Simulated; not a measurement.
# Cr (simple hexagonal type): how the settings move a relaxation

Aim: see which settings change the result for Cr (simple hexagonal type), by how much, and at what cost.

Method: reference: DFT, PBE, PAW with the program's default frozen-core files, scalar-relativistic.

1 further run of the same task is left out (for a known fault of the program).

**1. Starting point**

Symmetry: P6/mmm, No. 191, hexagonal system. Conventional cell: a = 2.376 Å, b = 2.376 Å, c = 2.112 Å, α = 90.00°, β = 90.00°, γ = 120.00°. Cr (site symmetry 6/mmm) is surrounded by 8 Cr at 2.11 to 2.38 Å.

Structure file:

```
CELL_PARAMETERS angstrom
2.37644 0.00000 0.00000
-1.18822 2.05806 0.00000
0.00000 0.00000 2.11159
ATOMIC_POSITIONS crystal
Cr 0.00000 0.00000 0.00000
```

**2. Baseline**

Input file input.yaml:

```yaml
crystal:
  lattice:
    - [2.3764444613, 0.0, 0.0]
    - [-1.1882222307, 2.0580612742, 0.0]
    - [0.0, 0.0, 2.1115939737]
  atoms:
    - { symbol: Cr, position: [0.0, 0.0, 0.0], spin: 2.0 }
magnetization:
  spin_polarized: true
kpoints:
  mp_grid: { grid: [18, 18, 16] }
scf:
  occupations: { method: fermi_dirac, width: 0.08 }
hamiltonian:
  xc: pbe
  pseudopotentials: { kind: paw }
output:
  forces: true
  stress: true
  write_density: true
  write_potential: true
  elf: true
  volumetric_format: npy
relax:
  f_tol: 0.005
  max_steps: 30
  cell: { stress_tol: 0.08, fix: [volume] }
```

Launch:

```sh
$ dft run input.yaml --threads 1 --pin off --max-ram 3072MiB --backend cpu --events-out ev --progress --plain --runs-dir out
```

Excerpt of the output:

```text
[...]
Basis set: ecut = 420 eV, 199 PW (Γ), exchange–correlation on 32×32×30 points (8 copies of the dense FFT grid, shifted against one another)
[...]
Magnetic group: BNS 191.233 (UNI 1463), of the structure as read, at distance tolerance 2.2e-5 Å
k-points: 333 of 5184
[...]
SCF iter   1: F=—  HF=-3377.905299 eV  |F-HF|=—  |Δ(HF+E_count)|=         —  Δρ=1.63e-1 (↑1.63e-1 ↓6.88e-2)  dr2=3.51e0  dr2_m=4.70e-1  M=1.104 μB ∫|m|=1.107 μB  β_m=0.30  ethr=3.10e-3  ⟨swp⟩=4.0  Hψ=37899  notcnv=0
[...]
preconditioner: auto → none  [metal: Δε(μ)=0.001 eV  Ē_g=11.217 eV  σ=0.080 eV  W_gap=0.00  n_scr=0 (ndim 8)  ℏωp=28.3 eV  f_vac=0.000  D(μ)=0.98/eV (n_scr^D=8)]
SCF iter   2: F=—  HF=-3376.186475 eV  |F-HF|=—  |Δ(HF+E_count)|=    1.72e0  Δρ=6.46e-2 (↑6.46e-2 ↓4.48e-2)  dr2=2.09e-1  dr2_m=2.17e-1  M=1.058 μB ∫|m|=1.066 μB  β_m=0.36  ethr=3.10e-3  ⟨swp⟩=2.1  Hψ=20710  notcnv=0  defer=191
[...]
relax step   1: F+E_penalty+E_count = -3376.72008570 eV  Δ(F+E_penalty+E_count) = +0.000e0 eV  max|allowed force component| = 0.000e0 eV/Å  Δτ_max = 0.0000 Å  P = +51.436 GPa  Ω = 10.328 Å³  fix = [volume]  reactions: volume +51.436 GPa  (12 SCF iters, accepte
[...]
relax step   2: F+E_penalty+E_count = -3376.72022062 eV  Δ(F+E_penalty+E_count) = -1.349e-4 eV  max|allowed force component| = 0.000e0 eV/Å  Δτ_max = 0.0000 Å  P = +51.425 GPa  Ω = 10.328 Å³  energy of the carried Pulay correction = +3.197e-7 eV  fix = [volume
[...]
relax step   3: F+E_penalty+E_count = -3376.72036570 eV  Δ(F+E_penalty+E_count) = -1.451e-4 eV  max|allowed force component| = 0.000e0 eV/Å  Δτ_max = 0.0000 Å  P = +51.407 GPa  Ω = 10.328 Å³  energy of the carried Pulay correction = +1.134e-6 eV  fix = [volume
[...]
SCF iter   3: F=—  HF=-3376.720361 eV  |F-HF|=—  |Δ(HF+E_count)|=  8.37e-11  Δρ=4.24e-7 (↑4.24e-7 ↓4.10e-7)  dr2=2.14e-11  dr2_m=1.58e-13  M=0.000 μB ∫|m|=0.000 μB  β_m=0.54  ethr=1.00e-12  ⟨swp⟩=2.8  Hψ=12463  notcnv=0
SCF iter   4: F=-3376.720361 eV  HF=-3376.720361 eV  |F-HF|=2.27e-12  |Δ(HF+E_count)|=  4.87e-11  Δρ=1.28e-7 (↑1.28e-7 ↓1.10e-7)  dr2=2.24e-12  dr2_m=1.63e-14  M=0.000 μB ∫|m|=0.000 μB  ethr=1.00e-12  ⟨swp⟩=3.1  Hψ=28182  notcnv=0
[...]
relax step   4: F+E_penalty+E_count = -3376.72036126 eV  Δ(F+E_penalty+E_count) = +4.435e-6 eV  max|allowed force component| = 0.000e0 eV/Å  Δτ_max = 0.0000 Å  P = +51.408 GPa  Ω = 10.328 Å³  fix = [volume]  reactions: volume +51.408 GPa  stress off target by 
[...]
SCF converged after 4 iterations
Magnetization: 0.0000 μB (7.0000 up, 7.0000 down)
[...]
Free energy (F): -3376.720361 eV
[...]
E sigma→0 (E₀):  -3376.708118 eV
[...]
Fermi energy:    22.085057 eV
[...]
  P = ⅓ Tr σ = 51.4076 GPa (514.076 kbar)
[...]
--- Relaxed structure (3 steps of the walk, 3 accepted, 1 SCFs on fresh bases) ---
[...]
```

Wall time 43 s (1 thread of Arm Neoverse N1, shared host); peak memory 0.36 GiB.

**3. A further run, with the input changed**

Input file input.yaml:

```yaml
crystal:
  lattice:
    - [2.3764444613, 0.0, 0.0]
    - [-1.1882222307, 2.0580612742, 0.0]
    - [0.0, 0.0, 2.1115939737]
  atoms:
    - { symbol: Cr, position: [0.0, 0.0, 0.0], spin: 0.2 }
magnetization:
  spin_polarized: true
kpoints:
  mp_grid: { grid: [18, 18, 16] }
scf:
  occupations: { method: fermi_dirac, width: 0.08 }
hamiltonian:
  xc: pbe
  pseudopotentials: { kind: nc }
output:
  forces: true
  stress: true
relax:
  f_tol: 0.005
  max_steps: 30
  cell: { stress_tol: 0.08, fix: [volume] }
basis:
  ecutwfc: "700 eV"
```

Launch:

```sh
$ dft run input.yaml --threads 1 --pin off --max-ram 3072MiB --backend cpu --events-out ev --progress --plain --runs-dir out
```

What it wrote:

```text
Warning: basis.ecutwfc = 700 eV is below the records' recommended 1278.935154 eV, and the density's cutoff is lower with it unless basis.ecutrho_ratio is high enough to keep the records' density cutoff: compare with a run at a higher cutoff
Engine: dft
Pseudopotentials: kind: nc
Pseudopotential: Cr, nc, valence charge 14, recommended cutoff 1278.935154 eV (normal), Cr.nc.paw
Functional definition: PBE
  parameter kappa = 0.804
  parameter beta = 0.06672455060314922
  exchange = pbe_x(kappa = kappa, mu = beta*pi^2/3)
  correlation = pbe_c(beta = beta)
Crystal: 1 atoms, lattice volume = 10.328 Å³
Basis set: ecut = 700 eV, 417 PW (Γ), exchange–correlation on 48×48×40 points (8 copies of the dense FFT grid, shifted against one another)
Bands: 12, of which v1, the nominal top of the filled ones, is band 7 counted from 1 (6 counted from 0)
Symmetry: 24 space group operations
Space group: P6/mmm (ITA 191), of the structure as read, at distance tolerance 2.2e-5 Å
Magnetic group: BNS 191.233 (UNI 1463), of the structure as read, at distance tolerance 2.2e-5 Å
k-points: 333 of 5184
Non-local potential: Cr, projectors of the file, l = 0: 2, l = 1: 2, l = 2: 2
Initial density: superposition of atomic densities (chi_scale 0.1, normalization cell)
Starting moments: Σ|m| = 0.2 μB on 1 of 1 site
Initial wavefunctions: pseudopotential atomic-orbital guess
Functional: x = pbe(κ = 0.804, μ = 0.2195149727645171), c = pbe(β = 0.06672455060314922)
SCF iter   1: F=—  HF=-2584.029351 eV  |F-HF|=—  |Δ(HF+E_count)|=         —  Δρ=1.42e-1 (↑1.42e-1 ↓1.18e-1)  dr2=4.65e0  dr2_m=1.95e-2  M=0.078 μB ∫|m|=0.079 μB  β_m=0.30  ethr=3.10e-3  ⟨swp⟩=5.9  Hψ=48893  notcnv=0
preconditioner: auto → none  [metal: Δε(μ)=0.002 eV  Ē_g=11.141 eV  σ=0.080 eV  W_gap=0.01  n_scr=0 (ndim 8)  ℏωp=28.3 eV  f_vac=0.000  D(μ)=1.01/eV (n_scr^D=8)]
SCF iter   2: F=—  HF=-2582.614557 eV  |F-HF|=—  |Δ(HF+E_count)|=    1.41e0  Δρ=5.26e-2 (↑5.26e-2 ↓4.17e-2)  dr2=4.37e-1  dr2_m=8.71e-3  M=0.080 μB ∫|m|=0.081 μB  β_m=0.30  ethr=3.10e-3  ⟨swp⟩=2.9  Hψ=22958  notcnv=0  defer=78
SCF iter   3: F=—  HF=-2582.508656 eV  |F-HF|=—  |Δ(HF+E_count)|=   1.06e-1  Δρ=2.32e-2 (↑2.01e-2 ↓2.32e-2)  dr2=2.38e-2  dr2_m=5.07e-3  M=0.071 μB ∫|m|=0.072 μB  β_m=0.30  ethr=3.10e-3  ⟨swp⟩=2.3  Hψ=15020  notcnv=0  defer=74
SCF iter   4: F=—  HF=-2582.515259 eV  |F-HF|=—  |Δ(HF+E_count)|=   6.60e-3  Δρ=8.62e-3 (↑8.62e-3 ↓4.56e-3)  dr2=2.36e-3  dr2_m=3.48e-3  M=0.061 μB ∫|m|=0.062 μB  β_m=0.30  ethr=1.70e-4  ⟨swp⟩=2.2  Hψ=17459  notcnv=0  defer=59
SCF iter   5: F=—  HF=-2582.515013 eV  |F-HF|=—  |Δ(HF+E_count)|=   2.46e-4  Δρ=5.19e-3 (↑4.94e-3 ↓5.19e-3)  dr2=7.06e-5  dr2_m=2.35e-3  M=0.053 μB ∫|m|=0.054 μB  β_m=0.30  ethr=1.69e-5  ⟨swp⟩=2.7  Hψ=12517  notcnv=0  defer=59
SCF iter   6: F=—  HF=-2582.515267 eV  |F-HF|=—  |Δ(HF+E_count)|=   2.54e-4  Δρ=4.23e-3 (↑4.23e-3 ↓4.10e-3)  dr2=5.38e-6  dr2_m=1.64e-3  M=0.046 μB ∫|m|=0.047 μB  β_m=0.30  ethr=5.04e-7  ⟨swp⟩=2.1  Hψ=10691  notcnv=0  defer=59
SCF iter   7: F=—  HF=-2582.515454 eV  |F-HF|=—  |Δ(HF+E_count)|=   1.87e-4  Δρ=3.54e-3 (↑3.45e-3 ↓3.54e-3)  dr2=1.42e-6  dr2_m=1.16e-3  M=0.040 μB ∫|m|=0.041 μB  β_m=0.30  ethr=3.84e-8  ⟨swp⟩=2.5  Hψ=12466  notcnv=0  defer=59
Mixer restart at iter 7: flushing history
spin-set hold released at iteration 7 (site moments contracting): the magnetisation degrees of freedom join the quasi-Newton model from the next iteration; the mixer history was flushed
SCF iter   8: F=—  HF=-2582.515591 eV  |F-HF|=—  |Δ(HF+E_count)|=   1.37e-4  Δρ=2.98e-3 (↑2.95e-3 ↓2.98e-3)  dr2=3.90e-7  dr2_m=8.31e-4  M=0.035 μB ∫|m|=0.036 μB  β_m=0.40  ethr=1.02e-8  ⟨swp⟩=2.8  Hψ=13091  notcnv=0  defer=59
SCF iter   9: F=—  HF=-2582.515914 eV  |F-HF|=—  |Δ(HF+E_count)|=   3.23e-4  Δρ=1.36e-3 (↑1.22e-3 ↓1.36e-3)  dr2=1.67e-6  dr2_m=1.57e-4  M=0.017 μB ∫|m|=0.017 μB  β_m=0.68  ethr=2.79e-9  ⟨swp⟩=3.1  Hψ=16428  notcnv=0  defer=59
SCF iter  10: F=—  HF=-2582.516007 eV  |F-HF|=—  |Δ(HF+E_count)|=   9.31e-5  Δρ=2.20e-4 (↑2.20e-4 ↓1.41e-4)  dr2=3.64e-6  dr2_m=1.90e-6  M=0.002 μB ∫|m|=0.002 μB  β_m=0.64  ethr=2.79e-9  ⟨swp⟩=2.8  Hψ=15663  notcnv=0  defer=59
SCF iter  11: F=—  HF=-2582.516021 eV  |F-HF|=—  |Δ(HF+E_count)|=   1.40e-5  Δρ=8.89e-5 (↑7.04e-5 ↓8.89e-5)  dr2=5.14e-7  dr2_m=4.35e-7  M=0.001 μB ∫|m|=0.001 μB  β_m=0.63  ethr=2.79e-9  ⟨swp⟩=2.4  Hψ=13771  notcnv=0  defer=59
SCF iter  12: F=—  HF=-2582.516021 eV  |F-HF|=—  |Δ(HF+E_count)|=   2.93e-7  Δρ=2.04e-5 (↑1.54e-5 ↓2.04e-5)  dr2=1.39e-8  dr2_m=2.63e-8  M=0.000 μB ∫|m|=0.000 μB  β_m=0.81  ethr=7.14e-10  ⟨swp⟩=2.6  Hψ=28884  notcnv=0
SCF iter  13: F=—  HF=-2582.516022 eV  |F-HF|=—  |Δ(HF+E_count)|=   3.00e-8  Δρ=3.95e-6 (↑3.73e-6 ↓3.95e-6)  dr2=2.74e-10  dr2_m=1.28e-9  M=0.000 μB ∫|m|=0.000 μB  β_m=0.91  ethr=9.90e-11  ⟨swp⟩=4.0  Hψ=22407  notcnv=0
SCF iter  14: F=—  HF=-2582.516022 eV  |F-HF|=—  |Δ(HF+E_count)|=   1.32e-9  Δρ=1.31e-6 (↑1.09e-6 ↓1.31e-6)  dr2=1.98e-10  dr2_m=1.82e-11  M=-0.000 μB ∫|m|=0.000 μB  β_m=0.75  ethr=1.96e-12  ⟨swp⟩=3.0  Hψ=19954  notcnv=0
SCF iter  15: F=-2582.516022 eV  HF=-2582.516022 eV  |F-HF|=3.64e-12  |Δ(HF+E_count)|=  7.05e-11  Δρ=1.99e-7 (↑1.99e-7 ↓1.78e-7)  dr2=1.02e-13  dr2_m=3.28e-12  M=-0.000 μB ∫|m|=0.000 μB  ethr=1.42e-12  ⟨swp⟩=2.0  Hψ=15299  notcnv=0
WARN: the starting moments were not kept: the SCF closed with an absolute magnetisation of 2.7e-6 μB, where they sum to 0.2 μB in size (1 site). That is at most 0.1 of that sum. Measured as dr2_m measures the in/out step, that magnetisation stands 5.5e-12 eV from none, at or under the dr2_threshold of 1.0e-7 eV: it is no larger than a step whose dr2_m would equal this threshold. The system may hold no moment; this SCF shows only that its start led to no more than that. To try another start: raise the starting moments (crystal.atoms[].spin, magnetization.per_species, magnetization.initial_magnetization, or on a non-collinear deck that types none of these the spinor_matrix: blocks that start its atoms; where the total moment is fixed, keep their sum and leave initial_magnetization as it is; typed ones take the place of any that the run laid by itself, positive ones on a crystal's lanthanoids without a Hubbard term where scf.initial_density.shell_occupations: [] is typed) or, if the notice of its spin-set hold's release reads "site moments contracting" or "site moments show no strong build", lengthen the hold (scf.mixing.spin_hold: { on: { confirm: 4 } }). Each may lead to a state that holds a moment. A second SCF, from the converged charge density, with the starting moments and any scf.initial_density.shell_occupations laid on it anew, would have followed, and was not run: the deck does not ask for one (magnetization.retry_lost_moments is false, the default). To let it run, set magnetization.retry_lost_moments: true and run the deck again, where that key's refused combinations let it; where memory then withholds it, that run's warning says so.
SCF 1 converged in 15 iterations: F = -2582.516022 eV  dr2 = 1.02e-13
relax step   1: F+E_penalty+E_count = -2582.51602152 eV  Δ(F+E_penalty+E_count) = +0.000e0 eV  max|allowed force component| = 0.000e0 eV/Å  Δτ_max = 0.0000 Å  P = +54.572 GPa  Ω = 10.328 Å³  fix = [volume]  reactions: volume +54.572 GPa  (15 SCF iters, dr2 threshold 1.00e-7 eV, accepted)
[... from here on, the SCF cycles and remarks between the steps are left out ...]
relax step   2: F+E_penalty+E_count = -2582.50237874 eV  Δ(F+E_penalty+E_count) = +1.364e-2 eV  max|allowed force component| = 0.000e0 eV/Å  Δτ_max = 0.0000 Å  P = +54.393 GPa  Ω = 10.328 Å³  energy of the carried Pulay correction = -1.794e-2 eV  fix = [volume]  reactions: volume +54.393 GPa  (8 SCF iters, dr2 threshold 1.00e-7 eV, accepted)
relax step   3: F+E_penalty+E_count = -2582.50601329 eV  Δ(F+E_penalty+E_count) = -3.635e-3 eV  max|allowed force component| = 0.000e0 eV/Å  Δτ_max = 0.0000 Å  P = +54.437 GPa  Ω = 10.328 Å³  energy of the carried Pulay correction = -1.455e-2 eV  fix = [volume]  reactions: volume +54.437 GPa  (7 SCF iters, dr2 threshold 1.00e-7 eV, accepted)
relax step   4: F+E_penalty+E_count = -2582.52437155 eV  Δ(F+E_penalty+E_count) = -1.836e-2 eV  max|allowed force component| = 0.000e0 eV/Å  Δτ_max = 0.0000 Å  P = +57.048 GPa  Ω = 10.328 Å³  fix = [volume]  reactions: volume +57.048 GPa  stress off target by 9.10e0 GPa on what of the cell is left free  SCF on the basis re-selected at this cell (its energy is not comparable with the rows above)  (7 SCF iters)
relax step   5: F+E_penalty+E_count = -2582.51683483 eV  Δ(F+E_penalty+E_count) = +7.537e-3 eV  max|allowed force component| = 0.000e0 eV/Å  Δτ_max = 0.0000 Å  P = +57.024 GPa  Ω = 10.328 Å³  energy of the carried Pulay correction = -9.806e-3 eV  fix = [volume]  reactions: volume +57.024 GPa  (8 SCF iters, dr2 threshold 1.00e-7 eV, accepted)
relax step   6: F+E_penalty+E_count = -2582.51699964 eV  Δ(F+E_penalty+E_count) = -1.648e-4 eV  max|allowed force component| = 0.000e0 eV/Å  Δτ_max = 0.0000 Å  P = +57.024 GPa  Ω = 10.328 Å³  energy of the carried Pulay correction = -9.641e-3 eV  fix = [volume]  reactions: volume +57.024 GPa  (4 SCF iters, dr2 threshold 6.46e-8 eV, accepted)
relax step   7: F+E_penalty+E_count = -2582.52629678 eV  Δ(F+E_penalty+E_count) = -9.297e-3 eV  max|allowed force component| = 0.000e0 eV/Å  Δτ_max = 0.0000 Å  P = +59.046 GPa  Ω = 10.328 Å³  fix = [volume]  reactions: volume +59.046 GPa  stress off target by 5.96e0 GPa on what of the cell is left free  SCF on the basis re-selected at this cell (its energy is not comparable with the rows above)  (7 SCF iters)
relax step   8: F+E_penalty+E_count = -2582.52140960 eV  Δ(F+E_penalty+E_count) = +4.887e-3 eV  max|allowed force component| = 0.000e0 eV/Å  Δτ_max = 0.0000 Å  P = +59.051 GPa  Ω = 10.328 Å³  energy of the carried Pulay correction = -5.850e-3 eV  fix = [volume]  reactions: volume +59.051 GPa  (7 SCF iters, dr2 threshold 1.00e-7 eV, accepted)
relax step   9: F+E_penalty+E_count = -2582.52743888 eV  Δ(F+E_penalty+E_count) = -6.029e-3 eV  max|allowed force component| = 0.000e0 eV/Å  Δτ_max = 0.0000 Å  P = +60.605 GPa  Ω = 10.328 Å³  fix = [volume]  reactions: volume +60.605 GPa  stress off target by 3.10e0 GPa on what of the cell is left free  SCF on the basis re-selected at this cell (its energy is not comparable with the rows above)  (7 SCF iters)
relax step  10: F+E_penalty+E_count = -2582.52496203 eV  Δ(F+E_penalty+E_count) = +2.477e-3 eV  max|allowed force component| = 0.000e0 eV/Å  Δτ_max = 0.0000 Å  P = +60.611 GPa  Ω = 10.328 Å³  energy of the carried Pulay correction = -2.733e-3 eV  fix = [volume]  reactions: volume +60.611 GPa  (7 SCF iters, dr2 threshold 1.00e-7 eV, accepted)
relax step  11: F+E_penalty+E_count = -2582.53150745 eV  Δ(F+E_penalty+E_count) = -6.545e-3 eV  max|allowed force component| = 0.000e0 eV/Å  Δτ_max = 0.0000 Å  P = +61.522 GPa  Ω = 10.328 Å³  fix = [volume]  reactions: volume +61.522 GPa  stress off target by 1.87e0 GPa on what of the cell is left free  SCF on the basis re-selected at this cell (its energy is not comparable with the rows above)  (6 SCF iters)
relax step  12: F+E_penalty+E_count = -2582.53002471 eV  Δ(F+E_penalty+E_count) = +1.483e-3 eV  max|allowed force component| = 0.000e0 eV/Å  Δτ_max = 0.0000 Å  P = +61.529 GPa  Ω = 10.328 Å³  energy of the carried Pulay correction = -1.574e-3 eV  fix = [volume]  reactions: volume +61.529 GPa  (7 SCF iters, dr2 threshold 1.00e-7 eV, accepted)
relax step  13: F+E_penalty+E_count = -2582.53287852 eV  Δ(F+E_penalty+E_count) = -2.854e-3 eV  max|allowed force component| = 0.000e0 eV/Å  Δτ_max = 0.0000 Å  P = +61.993 GPa  Ω = 10.328 Å³  fix = [volume]  reactions: volume +61.993 GPa  stress off target by 1.15e0 GPa on what of the cell is left free  SCF on the basis re-selected at this cell (its energy is not comparable with the rows above)  (6 SCF iters)
relax step  14: F+E_penalty+E_count = -2582.53198177 eV  Δ(F+E_penalty+E_count) = +8.968e-4 eV  max|allowed force component| = 0.000e0 eV/Å  Δτ_max = 0.0000 Å  P = +61.999 GPa  Ω = 10.328 Å³  energy of the carried Pulay correction = -9.317e-4 eV  fix = [volume]  reactions: volume +61.999 GPa  (6 SCF iters, dr2 threshold 1.00e-7 eV, accepted)
Step cancelled. What follows is not a result of the run: it is the report of the last solve that finished, which converged after 6 SCF iterations.
Magnetization: -0.0000 μB (7.0000 up, 7.0000 down)
Absolute magnetization: 0.0000 μB (∫|ρ↑−ρ↓|)
Spin contamination: 0.0000 ħ² per cell (⟨S²⟩ above its minimum at these occupations)
Per-site moments (μB) at R_I (Å): [(-3.086078605318843e-7, 0.8544264512758564)]
Free energy (F): -2582.531982 eV
Harris-Foulkes:  -2582.531982 eV  (|F-HF|=4.55e-13)
Internal energy: -2582.509226 eV  (E = F + TS)
E sigma→0 (E₀):  -2582.520604 eV
Entropy (-TS):   -0.022756 eV (-22.756 meV/atom)
Fermi energy:    22.505613 eV
--- Per-component energies (eV) ---
  E_band       = -110.045800
  E_kinetic    = 1049.142185
  E_local      = -1531.896924  (includes V_loc(G=0)·N_el)
  E_nonlocal   = -168.977694
  E_hartree    = 468.718271
  E_xc         = -548.955786
  E_vxc        = -395.749969  (∫ρ·V_xc dr)
  E_ewald      = -1850.539277
  E_smearing   = -0.022756  (= −TS)
  E_closure    = 0.000000  (closes the sum)
  Σ components = -2582.531982   (vs F -2582.531982, Δ=0.00e0)
--- Forces (eV/Å), atoms counted from 1 ---
  atom   1  Cr    -0.00000000     0.00000000     0.00000000
  max |Σ_I F_I| component: 4.11e-33 eV/Å
--- Stress (GPa, compression-positive) ---
     -224.825859      -0.000000       0.000000
       -0.000000    -224.825859       0.000000
        0.000000       0.000000    -201.800599
  P = ⅓ Tr σ = -217.1508 GPa (-2171.508 kbar)
--- Band table (eV; the first three rows and the last of 666) ---
  k-point 0 ↑: bands = ["-50.4714", "-20.9621", "-20.9621", "-20.3393", "14.1421", "18.0659", "21.5485", "21.5485", "26.1134", "26.1134", "41.6872", "47.6435"]
  k-point 1 ↑: bands = ["-50.4239", "-20.9365", "-20.9365", "-20.4342", "14.3051", "18.4306", "21.8121", "21.8121", "26.1734", "26.1734", "41.8178", "46.1336"]
  k-point 2 ↑: bands = ["-50.3607", "-20.9068", "-20.9068", "-20.7248", "14.7506", "19.0898", "21.9190", "21.9190", "25.7687", "25.7687", "42.2084", "43.4047"]
  k-point 332 ↓: bands = ["-49.6534", "-22.6368", "-21.4177", "-21.4177", "18.3163", "18.3163", "22.6596", "22.6596", "27.7320", "36.4840", "38.0559", "38.0559"]
End of that report.
Error: SIGTERM received: cancelled by the caller after 14 completed ionic steps
```

It took 3.6 min on 1 thread of Arm Neoverse N1, shared host.

**4. Reading the log**

The clock ran out, after 14 ionic steps.

The size of the job: 1 atoms, 12 bands, 14 geometry steps done, 102 SCF cycles over all loops.

The cure: delete basis.ecutwfc (the default then holds).

**5. Comparison**

| run | ending | energy change | cycles | time |
| --- | --- | --- | --- | --- |
| reference | converged | - | 29 | 43 s |
| 1: starting moments, pseudopotentials.kind nc, ecutwfc 700 eV | timeout | - | 102 | 3.6 min |

Times don't compare one to one where runs were asked for different outputs or read a saved state (see the inputs); cycles may leave out searches for a lower state.

With the changed spin start, potentials and cutoff the run ends out of time. 1 of the 1 altered inputs did not end normally.
